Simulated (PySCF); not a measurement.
# C₅H₁₂SSi: runs on many settings

Which settings matter for C₅H₁₂SSi (`CS[SiH2]C1CCC1`)?

Computed with PySCF 2.14.0, with density-fitted response routines of our own, on a single molecule, in the gas phase or a continuum. Atoms count from 0, in the outputs and in this text.

## 1. Starting geometry

19 atoms, charge 0, multiplicity 1; geometry from: GFN2-xTB.

Bonds of the start (Å): C0–S1 1.82, S1–Si2 2.14, Si2–C3 1.88, C3–C4 1.54, C4–C5 1.53, C5–C6 1.53, C6–C3 1.54, C0–H7 1.09, C0–H8 1.09, C0–H9 1.08, Si2–H10 1.47, Si2–H11 1.46, C3–H12 1.09, C4–H13 1.09, C4–H14 1.09, C5–H15 1.09, C5–H16 1.09, C6–H17 1.09, C6–H18 1.09.

## 2. J couplings: B97-2/6-31++G**

What the job is given:

```
{"job": {"kind": "j", "xc": "B97-2", "basis": "6-31++G**", "scf": {"level_shift": 0.2, "guess": "huckel"}}, "charge": 0, "multiplicity": 1}
C      3.783580     0.426499     0.373602
S      2.253522     1.127847    -0.313393
Si     0.912808    -0.481415     0.147101
C     -0.785378    -0.037151    -0.539739
C     -1.602109     1.037410     0.209045
C     -2.799822     0.079453     0.256613
C     -1.908433    -1.054717    -0.266108
H      3.651196     0.225447     1.431807
H      4.035326    -0.486923    -0.155924
H      4.563129     1.166899     0.230281
H      0.888373    -0.634896     1.604155
H      1.452447    -1.699686    -0.461164
H     -0.723837     0.198532    -1.603352
H     -1.208371     1.278621     1.194877
H     -1.758787     1.965826    -0.335806
H     -3.593388     0.352827    -0.436365
H     -3.235785    -0.082165     1.240709
H     -1.652098    -1.783063     0.501274
H     -2.282178    -1.590094    -1.137073
```

Level: B97-2/6-31++G** indirect spin-spin coupling, non-relativistic, gas phase.

The run is started by

```console
$ OMP_NUM_THREADS=1 python probes_run.py task.json out
```

One launch serves the whole session: the jobs run in the order shown.

Standard output:

```text
final grid: 144176 points
cycle   1  E = -884.3844914154  dE = -1.853e+00  |g| = 2.006e+00  |ddm| = 1.036e+01
cycle   2  E = -884.7108787006  dE = -3.264e-01  |g| = 1.591e+00  |ddm| = 9.774e+00
cycle   3  E = -885.3663276165  dE = -6.554e-01  |g| = 2.710e-01  |ddm| = 7.788e+00
cycle   4  E = -885.3885693528  dE = -2.224e-02  |g| = 6.942e-02  |ddm| = 1.261e+00
cycle   5  E = -885.3901184006  dE = -1.549e-03  |g| = 1.269e-02  |ddm| = 4.384e-01
cycle   6  E = -885.3901941469  dE = -7.575e-05  |g| = 5.707e-03  |ddm| = 1.113e-01
cycle   7  E = -885.3902064461  dE = -1.230e-05  |g| = 1.408e-03  |ddm| = 3.491e-02
cycle   8  E = -885.3902075112  dE = -1.065e-06  |g| = 4.968e-04  |ddm| = 1.361e-02
cycle   9  E = -885.3902076651  dE = -1.539e-07  |g| = 1.643e-04  |ddm| = 5.301e-03
cycle  10  E = -885.3902076878  dE = -2.268e-08  |g| = 6.063e-05  |ddm| = 2.414e-03
cycle  11  E = -885.3902076915  dE = -3.751e-09  |g| = 2.460e-05  |ddm| = 1.016e-03
cycle  12  E = -885.3902076922  dE = -6.455e-10  |g| = 8.633e-06  |ddm| = 4.194e-04
level shift removed, Fock matrix diagonalised once more
converged SCF energy = -885.3902076922

Indirect spin-spin couplings (Hz)
  i      j    bonds     total        FC       PSO       DSO        SD
  0 C    1 S    1     -6.406    -8.293     1.853     0.033         -
  0 C    2 Si   2      0.803     0.576     0.186    -0.006     0.047
  0 C    3 C    3      2.503     2.604    -0.044    -0.057         -
  0 C    7 H    1    141.095   139.681     0.701     0.712         -
  0 C    8 H    1    141.895   140.491     0.695     0.709         -
  0 C    9 H    1    142.681   141.311     0.692     0.678         -
  0 C   10 H    3      1.271     1.238    -0.019     0.053         -
  0 C   11 H    3      1.990     1.936    -0.019     0.073         -
  0 C   12 H    4     -0.414    -0.247     0.055    -0.222         -
  1 S    2 Si   1     10.988     9.184     3.378    -0.018    -1.556
  1 S    3 C    2      2.446     2.508    -0.068     0.006         -
  1 S    4 C    3      0.104     0.087     0.013     0.004         -
  1 S    6 C    3      0.947     0.989    -0.029    -0.014         -
  1 S    7 H    2      0.406     0.119     0.334    -0.047         -
  1 S    8 H    2      0.435     0.166     0.316    -0.047         -
  1 S    9 H    2      4.207     3.796     0.454    -0.042         -
  1 S   10 H    2      1.829     1.915    -0.040    -0.046         -
  1 S   11 H    2      1.528     1.626    -0.048    -0.049         -
  1 S   12 H    3      0.251     0.126     0.098     0.026         -
  2 Si   3 C    1    -64.042   -64.404     1.661    -0.133    -1.166
  2 Si   4 C    2      1.623     1.360     0.208    -0.016     0.071
  2 Si   5 C    3     -7.020    -6.943    -0.105     0.029    -0.001
  2 Si   6 C    2      0.716     0.532     0.108    -0.018     0.093
  2 Si   7 H    3     -2.095    -2.148     0.074    -0.080     0.059
  2 Si   8 H    3     -1.679    -1.736     0.062    -0.065     0.059
  2 Si   9 H    3     -8.610    -8.735    -0.148     0.292    -0.019
  2 Si  10 H    1   -183.897  -184.034     1.030    -0.365    -0.528
  2 Si  11 H    1   -178.513  -178.623     1.027    -0.352    -0.565
  2 Si  12 H    2      3.222     3.123     0.232     0.016    -0.149
  2 Si  13 H    3     -8.170    -8.182     0.117    -0.149     0.044
  2 Si  14 H    3     -3.330    -3.408    -0.074     0.143     0.009
  2 Si  15 H    4      0.197     0.221    -0.189     0.222    -0.057
  2 Si  16 H    4     -1.580    -1.590    -0.105     0.114     0.001
  2 Si  17 H    3     -8.471    -8.404     0.077    -0.159     0.015
  2 Si  18 H    3     -3.204    -3.257    -0.098     0.133     0.019
  3 C    4 C    1     41.250    40.103     0.889     0.258         -
  3 C    5 C    2     -4.329    -4.284    -0.104     0.059         -
  3 C    6 C    1     40.629    39.461     0.913     0.255         -
  3 C    7 H    4     -0.285    -0.113     0.011    -0.183         -
  3 C    8 H    4     -0.269    -0.098    -0.003    -0.168         -
  3 C    9 H    4      1.489     1.663     0.076    -0.250         -
  3 C   10 H    2      3.558     3.761    -0.103    -0.100         -
  3 C   11 H    2      3.724     3.924    -0.103    -0.097         -
  3 C   12 H    1    143.488   141.544     0.774     1.170         -
  3 C   13 H    2     -2.275    -2.630     0.376    -0.021         -
  3 C   14 H    2     -2.695    -2.990     0.376    -0.081         -
  3 C   15 H    3      1.223     1.274     0.166    -0.217         -
  3 C   16 H    3      5.970     6.101     0.245    -0.376         -
  3 C   17 H    2     -1.972    -2.320     0.381    -0.032         -
  3 C   18 H    2     -2.601    -2.895     0.396    -0.101         -
  4 C    5 C    1     43.377    42.256     0.905     0.216         -
  4 C    6 C    2     -4.401    -4.329    -0.119     0.047         -
  4 C    9 H    5     -0.159    -0.061     0.070    -0.168         -
  4 C   10 H    3      1.256     1.215    -0.034     0.074         -
  4 C   11 H    3      4.654     4.898     0.109    -0.353         -
  4 C   12 H    2     -3.704    -4.034     0.362    -0.032         -
  4 C   13 H    1    143.658   142.137     0.574     0.947         -
  4 C   14 H    1    143.730   142.307     0.529     0.894         -
  4 C   15 H    2     -2.802    -3.024     0.386    -0.164         -
  4 C   16 H    2     -2.863    -3.069     0.403    -0.196         -
  4 C   17 H    3      1.160     1.254     0.152    -0.246         -
  4 C   18 H    3      5.705     5.886     0.243    -0.425         -
  5 C    6 C    1     43.407    42.304     0.888     0.215         -
  5 C   11 H    4     -0.309    -0.205     0.151    -0.255         -
  5 C   12 H    3      0.897     0.970     0.133    -0.205         -
  5 C   13 H    2     -2.667    -2.901     0.377    -0.143         -
  5 C   14 H    2     -3.115    -3.318     0.408    -0.205         -
  5 C   15 H    1    142.907   141.412     0.645     0.849         -
  5 C   16 H    1    141.173   139.728     0.606     0.839         -
  5 C   17 H    2     -2.765    -3.000     0.384    -0.149         -
  5 C   18 H    2     -3.137    -3.334     0.410    -0.212         -
  6 C    9 H    5      0.199     0.301     0.102    -0.205         -
  6 C   10 H    3      0.473     0.463    -0.006     0.017         -
  6 C   11 H    3      1.099     1.089    -0.011     0.021         -
  6 C   12 H    2     -3.822    -4.145     0.371    -0.048         -
  6 C   13 H    3      1.273     1.360     0.159    -0.247         -
  6 C   14 H    3      5.600     5.777     0.244    -0.421         -
  6 C   15 H    2     -2.769    -2.989     0.388    -0.168         -
  6 C   16 H    2     -2.968    -3.169     0.399    -0.199         -
  6 C   17 H    1    141.954   140.381     0.638     0.935         -
  6 C   18 H    1    142.802   141.372     0.551     0.878         -
  7 H    8 H    2     -9.851    -9.605     2.288    -2.534         -
  7 H    9 H    2    -12.391   -12.078     2.300    -2.612         -
  7 H   10 H    4      1.257     0.489    -0.705     1.473         -
  7 H   11 H    4      0.182     0.224     0.049    -0.091         -
  7 H   12 H    5     -0.527     0.077     0.381    -0.985         -
  7 H   14 H    6     -0.315    -0.002     0.249    -0.562         -
  7 H   15 H    7     -0.278    -0.000     0.368    -0.645         -
  7 H   16 H    7     -0.165    -0.005     0.157    -0.317         -
  7 H   17 H    6     -0.160     0.036     0.012    -0.208         -
  7 H   18 H    6     -0.301     0.027     0.338    -0.667         -
  8 H    9 H    2    -12.242   -11.924     2.304    -2.621         -
  8 H   11 H    4      1.226     0.426    -0.687     1.487         -
  8 H   12 H    5     -0.351     0.019     0.124    -0.493         -
  8 H   13 H    6     -0.378     0.040     0.241    -0.659         -
  8 H   14 H    6     -0.417    -0.002     0.350    -0.765         -
  8 H   15 H    7     -0.286     0.008     0.370    -0.664         -
  8 H   16 H    7     -0.273     0.002     0.313    -0.588         -
  8 H   17 H    6     -0.234     0.006     0.073    -0.313         -
  8 H   18 H    6     -0.238    -0.003     0.202    -0.437         -
  9 H   10 H    4     -0.624    -0.149     0.600    -1.075         -
  9 H   11 H    4     -0.538    -0.070     0.643    -1.111         -
  9 H   12 H    5     -0.680    -0.161     0.357    -0.875         -
  9 H   13 H    6     -0.262     0.071     0.193    -0.525         -
  9 H   14 H    6     -0.320     0.019     0.263    -0.602         -
  9 H   15 H    7     -0.307    -0.006     0.390    -0.691         -
  9 H   16 H    7     -0.214     0.069     0.350    -0.633         -
  9 H   17 H    6     -0.270     0.114     0.353    -0.737         -
  9 H   18 H    6     -0.273     0.084     0.408    -0.764         -
 10 H   11 H    2     11.015    12.348     0.340    -1.674         -
 10 H   12 H    3      4.652     5.986     0.881    -2.216         -
 10 H   13 H    4      0.843     0.108    -0.799     1.534         -
 10 H   14 H    4     -0.377    -0.015     0.615    -0.978         -
 10 H   17 H    4      0.645     0.117    -0.630     1.158         -
 10 H   18 H    4     -0.512    -0.061     0.669    -1.120         -
 11 H   12 H    3     -0.199    -0.009     0.092    -0.282         -
 11 H   13 H    4     -0.539     0.482     0.431    -1.452         -
 11 H   14 H    4     -0.224     0.539     0.661    -1.423         -
 11 H   15 H    5     -0.424    -0.010     0.634    -1.048         -
 11 H   16 H    5     -0.349     0.074     0.511    -0.933         -
 11 H   17 H    4      0.211     0.020    -0.329     0.521         -
 12 H   13 H    3      7.550     8.125     1.633    -2.207         -
 12 H   14 H    3      9.608     9.182    -0.092     0.518         -
 12 H   15 H    4     -0.261    -0.229     0.248    -0.280         -
 12 H   16 H    4     -1.622    -0.961     1.510    -2.171         -
 12 H   17 H    3      8.138     8.746     1.654    -2.262         -
 12 H   18 H    3      9.892     9.510    -0.051     0.434         -
 13 H   14 H    2    -12.584   -12.344     1.854    -2.094         -
 13 H   15 H    3      6.898     7.601     1.656    -2.359         -
 13 H   16 H    3      9.100     8.866     0.027     0.206         -
 13 H   17 H    4     -0.379    -0.308     0.349    -0.420         -
 13 H   18 H    4     -1.446    -0.757     1.535    -2.224         -
 14 H   15 H    3      9.395     9.222     0.069     0.104         -
 14 H   16 H    3      2.574     3.171     1.402    -1.999         -
 14 H   17 H    4     -1.457    -0.765     1.536    -2.229         -
 14 H   18 H    4      1.065     1.505     1.039    -1.479         -
 15 H   16 H    2    -12.439   -11.992     1.951    -2.399         -
 15 H   17 H    3      6.797     7.521     1.667    -2.391         -
 15 H   18 H    3      9.228     9.075     0.077     0.076         -
 16 H   17 H    3      9.090     8.871     0.029     0.189         -
 16 H   18 H    3      2.467     3.076     1.397    -2.006         -
 17 H   18 H    2    -12.411   -12.126     1.878    -2.163         -
```

Wall time 71 s (1 thread of Intel Xeon Platinum 8259CL at 2.50GHz, shared host); peak memory 0.92 GiB.

This basis has no tight s functions, so the Fermi-contact terms are rough.

Couplings of 1 Hz or more, nine at most for each number of bonds, with means over like pairs (isotopes 13C, 1H, 33S, 29Si):

| pair | bonds | J (Hz) | Fermi contact (Hz) | dihedral (°) |
| --- | --- | --- | --- | --- |
| Si2–H10 | 1 | -181.2 | -181.3 | – |
| C3–H12 | 1 | 143.5 | 141.5 | – |
| C4–H14 | 1 | 143.3 | 141.8 | – |
| C5–H15 | 1 | 142.9 | 141.4 | – |
| C4–H13 | 1 | 142.8 | 141.3 | – |
| C0–H7 | 1 | 141.9 | 140.5 | – |
| C5–H16 | 1 | 141.2 | 139.7 | – |
| Si2–C3 | 1 | -64.0 | -64.4 | – |
| C4–C5 | 1 | 43.4 | 42.3 | – |
| H13–H14 | 2 | -12.5 | -12.2 | – |
| H15–H16 | 2 | -12.4 | -12.0 | – |
| H7–H8 | 2 | -11.5 | -11.2 | – |
| H10–H11 | 2 | 11.0 | 12.3 | – |
| C4–C6 | 2 | -4.4 | -4.3 | – |
| C3–C5 | 2 | -4.3 | -4.3 | – |
| C4–H12 | 2 | -3.8 | -4.1 | – |
| C3–H10 | 2 | 3.6 | 3.8 | – |
| Si2–H12 | 2 | 3.2 | 3.1 | – |
| H12–H14 | 3 | 9.8 | 9.3 | -16 |
| H14–H15 | 3 | 9.3 | 9.1 | 12 |
| H13–H16 | 3 | 9.1 | 8.9 | 12 |
| Si2–H13 | 3 | -8.3 | -8.3 | -13 |
| H12–H13 | 3 | 7.8 | 8.4 | -142 |
| Si2–C5 | 3 | -7.0 | -6.9 | – |
| H13–H15 | 3 | 6.8 | 7.6 | 138 |
| C3–H16 | 3 | 6.0 | 6.1 | – |
| C4–H18 | 3 | 5.7 | 5.8 | – |
| H12–H16 | 4 | -1.6 | -1.0 | – |
| Si2–H16 | 4 | -1.6 | -1.6 | – |
| H13–H18 | 4 | -1.5 | -0.8 | – |
| H14–H18 | 4 | 1.1 | 1.5 | – |

The spin-dipole term was solved for some atoms only; pairs without it lack that part.

The response was solved for the nuclei of C, H, Si alone, so couplings that need other nuclei can be missing.

Quadrupole couplings from the field gradients of the same density:

| atom | isotope | eQq/h (MHz) | η |
| --- | --- | --- | --- |
| S1 | 33S | 34.2 | 0.87 |

(Continued in part 2 of 3.)
